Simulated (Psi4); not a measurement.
# doublet ICl+ at 6 levels

Wanted: a comparison of 6 runs (U-wB97M-V/def2-TZVP, U-wB97X/def2-TZVP, UB2PLYP/def2-TZVP, UB3LYP/def2-TZVP, UBHLYP/def2-TZVP, UOMP2/def2-TZVP) of doublet ICl+. 

Program for the calculation: Psi4 1.11.

4 further runs of the same task are left out: 4 that didn't finish.

### 1 The system as given

The species is ICl+ (2 atoms), meant as a doublet with charge +1. As SMILES of the parent species, `ClI`. Geometry: relaxed at PBE0-D4/def2-TZVP. That shape belongs to the parent species and isn't relaxed for this state.

Bond lengths: Cl1–I2 2.312 Å.

### 2 A single-point energy at U-wB97M-V/def2-TZVP (core potential) (run 1)

Contents of cli.xyz:

```xyz
2
ClI
Cl     0.000000     0.000000    -0.002580
I      0.000000     0.000000     2.309100
```

Contents of run_ase.py:

```python
import numpy as np
from ase.calculators.psi4 import Psi4
from ase.io import read

a = read('cli.xyz')
calc = Psi4(atoms=a, method='wb97m-v', basis='def2-TZVP', memory='2200MB', num_threads=1, charge=1, multiplicity=2, label='psi4-calc', reference='uks')
calc.psi4.set_options({'puream': True, 'e_convergence': 1e-09, 'd_convergence': 1e-08, 'scf_type': 'pk', 'dft_radial_points': 99, 'dft_spherical_points': 590, 'maxiter': 100})
a.calc = calc

print(f'energy: {a.get_potential_energy():.6f} eV')
```

Command:

```sh
python run_ase.py
```

psi4-calc.dat:

```text
[...]
    !!!  WARNING: ECP capability is in beta. Please check occupations closely.  !!!
[...]
  Running in c1 symmetry.
[...]
  Nuclear repulsion =   97.288688112000784
[...]
  Multiplicity = 2
[...]
  Nalpha       = 21
  Nbeta        = 20
[...]
    Number of basis functions: 87
[...]
   @UKS iter   1:  -757.43146440498799   -2.29256e+00   5.91506e-03 ADIIS/DIIS
[...]
   @UKS iter  14:  -757.49976321121574   -6.02540e-11   9.71855e-09 DIIS
[...]
   @S^2 Observed:                7.538516455E-01
[...]
  @UKS Final Energy:  -757.49976321121574
   => Energetics <=
    Nuclear Repulsion Energy =             97.2886881120007843
    One-Electron Energy =               -1334.9649142979437784
    Two-Electron Energy =                 517.4554064313496156
    DFT Exchange-Correlation Energy =     -37.4429841772558092
    Empirical Dispersion Energy =           0.0000000000000000
    VV10 Nonlocal Energy =                  0.1640407206334459
    Total Energy =                       -757.4997632112157362
[...]
 Multipole Moments:
 ------------------------------------------------------------------------------------
     Multipole            Electronic (a.u.)      Nuclear  (a.u.)        Total (a.u.)
 ------------------------------------------------------------------------------------
 L = 1.  Multiply by 2.5417464519 to convert [e a0] to [Debye]
 Dipole X            :          0.0000000            0.0000000            0.0000000
 Dipole Y            :          0.0000000            0.0000000            0.0000000
 Dipole Z            :         34.7872602          -34.6282319            0.1590283
 Magnitude           :                                                    0.1590283
[...]
```

On the terminal:

```text
energy: -20612.618470 eV
```

Wall time 15 s (1 thread of AMD EPYC 9R45 (Zen 5), shared host); peak memory 0.92 GiB.

### 3 A single-point energy at U-wB97X/def2-TZVP (core potential) (run 2)

Contents of job.py:

```python
import psi4

psi4.set_memory(2200000000)
psi4.set_num_threads(1)
psi4.set_output_file('output.dat', False)

m = psi4.geometry("""
1 2
Cl
I 1 2.31168
units angstrom
symmetry c1
""")

psi4.set_options({
    'reference': 'uks',
    'puream': True,
    'e_convergence': 1e-09,
    'd_convergence': 1e-08,
    'scf_type': 'pk',
    'dft_radial_points': 99,
    'dft_spherical_points': 590,
    'maxiter': 100,
})

e_tot, wfn = psi4.energy("wb97x/def2-TZVP", molecule=m, return_wfn=True)
psi4.oeprop(wfn, "MAYER_INDICES", "DIPOLE", "MULLIKEN_CHARGES", title="WB97X")
print(f'total energy {e_tot:.8f} hartree = {e_tot * 27.211386:.5f} eV')
```

Command:

```sh
python job.py
```

output.dat:

```text
[...]
    !!!  WARNING: ECP capability is in beta. Please check occupations closely.  !!!
[...]
  Running in c1 symmetry.
[...]
  Nuclear repulsion =   97.288688112000841
[...]
  Multiplicity = 2
[...]
  Nalpha       = 21
  Nbeta        = 20
[...]
    Number of basis functions: 87
[...]
   @UKS iter   1:  -757.51723060667427   -2.33037e+00   5.87517e-03 ADIIS/DIIS
[...]
   @UKS iter  15:  -757.58359205068120   -5.00222e-12   4.07127e-09 DIIS
[...]
   @S^2 Observed:                7.547028088E-01
[...]
  @UKS Final Energy:  -757.58359205068120
   => Energetics <=
    Nuclear Repulsion Energy =             97.2886881120008411
    One-Electron Energy =               -1335.0388587266984359
    Two-Electron Energy =                 517.2065086336812101
    DFT Exchange-Correlation Energy =     -37.0399300696646989
    Empirical Dispersion Energy =           0.0000000000000000
    VV10 Nonlocal Energy =                  0.0000000000000000
    Total Energy =                       -757.5835920506812045
[...]
 Multipole Moments:
 ------------------------------------------------------------------------------------
     Multipole            Electronic (a.u.)      Nuclear  (a.u.)        Total (a.u.)
 ------------------------------------------------------------------------------------
 L = 1.  Multiply by 2.5417464519 to convert [e a0] to [Debye]
 Dipole X            :          0.0000001            0.0000000            0.0000001
 Dipole Y            :         -0.0000000            0.0000000           -0.0000000
 Dipole Z            :         34.8168298          -34.6282319            0.1885979
 Magnitude           :                                                    0.1885979
[...]
```

The script printed:

```text
total energy -757.58359205 hartree = -20614.89955 eV
```

Run time: 7.2 s. Hardware: 1 thread of AMD EPYC 9R45 (Zen 5), shared host; peak memory 0.59 GiB.

Runs 3 to 4 aren't shown in full; the table further down has their settings and results.

### 4 A single-point energy at UBHLYP/def2-TZVP (core potential) (run 5)

cli.xyz is that of step 2.

Contents of calc.py:

```python
import psi4

psi4.set_memory(2200000000)
psi4.set_num_threads(1)
psi4.set_output_file('run.log', False)

with open('cli.xyz') as f:
    atoms = ''.join(f.readlines()[2:])
molecule = psi4.geometry('1 2\n' + atoms + 'symmetry c1')

options = {'basis': 'def2-TZVP', 'reference': 'uks', 'puream': True, 'e_convergence': 1e-09, 'd_convergence': 1e-08, 'scf_type': 'pk', 'dft_radial_points': 99, 'dft_spherical_points': 590, 'maxiter': 100}
psi4.set_options(options)

energy_value, wavefunction = psi4.energy("bhhlyp", molecule=molecule, return_wfn=True)
psi4.oeprop(wavefunction, "WIBERG_LOWDIN_INDICES", "QUADRUPOLE", "DIPOLE")
print('E =', round(energy_value, 9))
```

Command:

```sh
python calc.py
```

run.log:

```text
[...]
  Running in c1 symmetry.
[...]
  Nuclear repulsion =   97.288688112000813
[...]
  Multiplicity = 2
[...]
  Nalpha       = 21
  Nbeta        = 20
[...]
    Number of basis functions: 87
[...]
   @UKS iter   1:  -757.40162654002961   -2.13217e+00   6.26043e-03 DIIS/ADIIS
[...]
   @UKS iter  15:  -757.48961323421759   -3.06954e-12   4.31545e-09 DIIS
[...]
   @S^2 Observed:                7.559112466E-01
[...]
  @UKS Final Energy:  -757.48961323421759
   => Energetics <=
    Nuclear Repulsion Energy =             97.2886881120008127
    One-Electron Energy =               -1335.0101462936818280
    Two-Electron Energy =                 506.1362236377701720
    DFT Exchange-Correlation Energy =     -25.9043786903067073
    Empirical Dispersion Energy =           0.0000000000000000
    VV10 Nonlocal Energy =                  0.0000000000000000
    Total Energy =                       -757.4896132342175861
[...]
 Multipole Moments:
 ------------------------------------------------------------------------------------
     Multipole            Electronic (a.u.)      Nuclear  (a.u.)        Total (a.u.)
 ------------------------------------------------------------------------------------
 L = 1.  Multiply by 2.5417464519 to convert [e a0] to [Debye]
 Dipole X            :          0.0000003            0.0000000            0.0000003
 Dipole Y            :         -0.0000001            0.0000000           -0.0000001
 Dipole Z            :         34.8092611          -34.6282319            0.1810292
 Magnitude           :                                                    0.1810292
 L = 2.  Multiply by 1.3450342976 to convert [e a0^2] to [Debye ang]
 Quadrupole XX       :        -26.6268319            0.0000000          -26.6268319
 Quadrupole XY       :          0.6692890            0.0000000            0.6692890
[...]
```

The script printed:

```text
E = -757.489613234
```

Run time: 5.4 s. Hardware: 1 thread of AMD EPYC 9R45 (Zen 5), shared host; peak memory 0.54 GiB.

### 5 The energy at UOMP2/def2-TZVP (core potential, density fitting for correlation) (run 6)

Contents of cli.in:

```
memory 2.2 GB

molecule mol {
  1 2
  Cl     0.00000000     0.00000000    -0.00487549
  I      0.00000000     0.00000000     4.36356659
  units bohr
  symmetry c1
  no_reorient
  no_com
}

set {
  basis def2-TZVP
  reference uhf
  puream true
  e_convergence 1e-09
  d_convergence 1e-08
  scf_type pk
  num_frozen_docc 9
  maxiter 100
}

energy("omp2")
print_variables()
```

Command:

```sh
psi4 -i cli.in -o cli.out -n 1
```

cli.out:

```text
[...]
  Running in c1 symmetry.
[...]
  Nuclear repulsion =   97.288688327990840
[...]
  Multiplicity = 2
[...]
  Nalpha       = 21
  Nbeta        = 20
[...]
    Number of basis functions: 87
[...]
   @UHF iter   1:  -755.76525134356427   -2.58010e+00   4.21723e-03 DIIS/ADIIS
[...]
   @UHF iter  17:  -755.81267354103034   -4.77485e-12   6.12744e-09 DIIS
[...]
   @S^2 Observed:                7.664606013E-01
[...]
  @UHF Final Energy:  -755.81267354103034
   => Energetics <=
    Nuclear Repulsion Energy =             97.2886883279908403
    One-Electron Energy =               -1334.4977398981600345
    Two-Electron Energy =                 481.3963780291387025
    Total Energy =                       -755.8126735410303354
  UHF NO Occupations:
  HONO-2 :   19  A 1.9970653
  HONO-1 :   20  A 1.9966323
[...]
 Multipole Moments:
 ------------------------------------------------------------------------------------
     Multipole            Electronic (a.u.)      Nuclear  (a.u.)        Total (a.u.)
 ------------------------------------------------------------------------------------
 L = 1.  Multiply by 2.5417464519 to convert [e a0] to [Debye]
 Dipole X            :          0.0000000            0.0000000            0.0000000
 Dipole Y            :          0.0000000            0.0000000            0.0000000
 Dipole Z            :       -105.2038714          109.0062814            3.8024100
 Magnitude           :                                                    3.8024100
[...]
	DF-SCS-MP2 Total Energy (a.u.)     :  -756.40425023598675
	DF-SOS-MP2 Total Energy (a.u.)     :  -756.37441308240273
[...]
	DF-SCS-OMP2 Total Energy (a.u.)    :  -756.41607755980556
	DF-SOS-OMP2 Total Energy (a.u.)    :  -756.33879352354438
	DF-SCS(N)-OMP2 Total Energy (a.u.) :  -756.20782780773459
[...]
	DF-OMP2 Total Energy (a.u.)        :  -756.48080806145015
[...]
```

Wall time 28 s (1 thread of AMD EPYC 9R45 (Zen 5), shared host); peak memory 0.3 GiB.

### 6 The series

```
run                                                                level  frozen core orbitals  fitting correlation  energy (Eh)  HOMO energy (eV)  LUMO energy (eV)   ⟨S²⟩  wall time
  1                                 U-wB97M-V/def2-TZVP (core potential)                     0                    –  -757.499763            -16.90            -10.52  0.754       15 s
  2                                   U-wB97X/def2-TZVP (core potential)                     0                    –  -757.583592            -17.00            -10.61  0.755      7.2 s
  3  UB2PLYP/def2-TZVP (core potential, density fitting for correlation)                     9      density fitting  -757.244860            -15.73            -11.30  0.757      5.7 s
  4                                    UB3LYP/def2-TZVP (core potential)                     0                    –  -757.653981            -14.43            -12.84  0.753      5.4 s
  5                                    UBHLYP/def2-TZVP (core potential)                     0                    –  -757.489613            -15.81            -11.70  0.756      5.4 s
  6    UOMP2/def2-TZVP (core potential, density fitting for correlation)                     9      density fitting  -756.480808            -17.53             -8.69  0.766       28 s
```

### 7 Results

| quantity | value |
| --- | --- |
| run 6: total energy | -756.48081 Eh |
| run 6: HOMO energy (Hartree–Fock orbitals) (highest over α and β) | -17.53 eV |
| run 6: LUMO energy (Hartree–Fock orbitals) (lowest over α and β) | -8.69 eV |
| run 6: correlation energy (9 core orbitals frozen) | -668.1 mEh |
| run 6: ⟨S²⟩ of the reference determinant | 0.766 |

What this shows: Totals of different functionals can't be ranked against each other. All runs together took 67 s, the longest 28 s.
